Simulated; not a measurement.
# ZrMnC2: from a guess to a relaxed structure

Where does this trial cell of ZrMnC2 go when cell and atoms are let free?

Method: DFT PBE, scalar-relativistic, plane waves, PAW.

## 1. The starting structure

Symmetry: P4/mmm, No. 123, tetragonal system. The conventional cell has a = 3.183 Å, b = 3.183 Å, c = 5.322 Å, α = 90.00°, β = 90.00°, γ = 90.00°. Zr (site symmetry 4/mmm) has 4 C at 2.25 Å in its first shell of neighbours. Mn (site symmetry 4/mmm) has 4 C at 2.25 Å in its first shell of neighbours. C (site symmetry 4/mmm) has 4 Mn at 2.25 Å in its first shell of neighbours. C (site symmetry 4/mmm) has 4 Zr at 2.25 Å in its first shell of neighbours.

Structure file:

```
Zr Mn C
1.0
     3.18350    0.00000    0.00000
     0.00000    3.18350    0.00000
     0.00000    0.00000    5.32216
Zr Mn C
1 1 2
Cartesian
  1.5917 1.5917 2.6611
  1.5917 1.5917 0.0000
  0.0000 0.0000 0.0000
  0.0000 0.0000 2.6611
```

A structure generator made this guess: random cell by space group and Wyckoff sites (P4/mmm, No. 123). Lengths come from tabulated atomic sizes and are only a guess.

## 2. The guess as it stands, on a coarse mesh

The input, input.yaml:

```yaml
crystal:
  lattice:
    - [3.18349817, 0.0, 0.0]
    - [0.0, 3.18349817, 0.0]
    - [0.0, 0.0, 5.32216376]
  atoms:
    - { symbol: Zr, position: [0.5, 0.5, 0.5] }
    - { symbol: Mn, position: [0.5, 0.5, 0.0], spin: 4.0 }
    - { symbol: C, position: [0.0, 0.0, 0.0] }
    - { symbol: C, position: [0.0, 0.0, 0.5] }
basis:
  ecutwfc: 420
kpoints:
  mp_grid: { grid: [6, 6, 4] }
hamiltonian:
  xc: pbe
scf:
  occupations: { method: gaussian, width: 0.1 }
  lower_state_search: "off"
output:
  forces: true
  stress: true
  eigenvalues: true
  populations: true
magnetization:
  spin_polarized: true
```

The run is started by

```console
$ dft run input.yaml --threads 1 --pin off --max-ram 2560MiB --backend cpu --events-out ev --progress --plain --runs-dir out
```

Log, cut to the lines that bear on the results:

```text
Warning: RAYON_NUM_THREADS=1 ignored (pool sized by the plan → 1); use --threads N
[...]
Pseudopotentials: kind: paw
Pseudopotential: Zr, paw, valence charge 12, recommended cutoff 420 eV (normal), Zr.paw
Pseudopotential: Mn, paw, valence charge 15, recommended cutoff 420 eV (normal), Mn.paw
Pseudopotential: C, paw, valence charge 4, recommended cutoff 420 eV (normal), C.paw
Functional definition: PBE
[...]
Crystal: 4 atoms, lattice volume = 53.938 Å³
Basis set: ecut = 420 eV, 1073 PW (Γ), exchange–correlation on 48×48×72 points (8 copies of the dense FFT grid, shifted against one another)
Bands: 24, of which v1, the nominal top of the filled ones, is band 18 counted from 1 (17 counted from 0)
Symmetry: 16 space group operations
[...]
Fermi energy:    11.884151 eV
[...]
--- Forces (eV/Å), atoms counted from 1 ---
  atom   1  Zr     0.00000000    -0.00000000    -0.00000000
  atom   2  Mn    -0.00000000    -0.00000000    -0.00000000
  atom   3  C     -0.00000000     0.00000000     0.00000000
  atom   4  C      0.00000000     0.00000000     0.00000000
[...]
--- Stress (GPa, compression-positive) ---
      -15.947164       0.000000      -0.000000
        0.000000     -15.947164      -0.000000
       -0.000000      -0.000000      11.062686
  P = ⅓ Tr σ = -6.9439 GPa (-69.439 kbar)
--- Band table (eV; the first three rows and the last of 60) ---
[... band rows left out ...]
[...]
--- Löwdin populations: 4 sites ---
  site symbol       q [e]    m [muB]
     0     Zr     11.3212    -0.0536
     1     Mn     14.1673     3.1159
     2      C      4.7418    -0.3332
     3      C      4.6468     0.2243
  spilling = 0.003512 (of n_electrons = 35.000000)
```

It took 3.2 s on 1 thread of AMD EPYC 9R14 (Zen 4), shared host; peak memory 0.44 GiB.

Per atom:

```
atom  moment in the atom's sphere (μB)  Löwdin electrons
 Zr1                             -0.02             11.32
 Mn2                              2.78             14.17
  C3                             -0.25              4.74
  C4                              0.16              4.65
```

Read-out: pressure -6.9 GPa, largest force 0.00 eV/Å, gap on this mesh none (metal). A guess like this is first relaxed loosely on the coarse mesh.

[end of part 1 of 4]
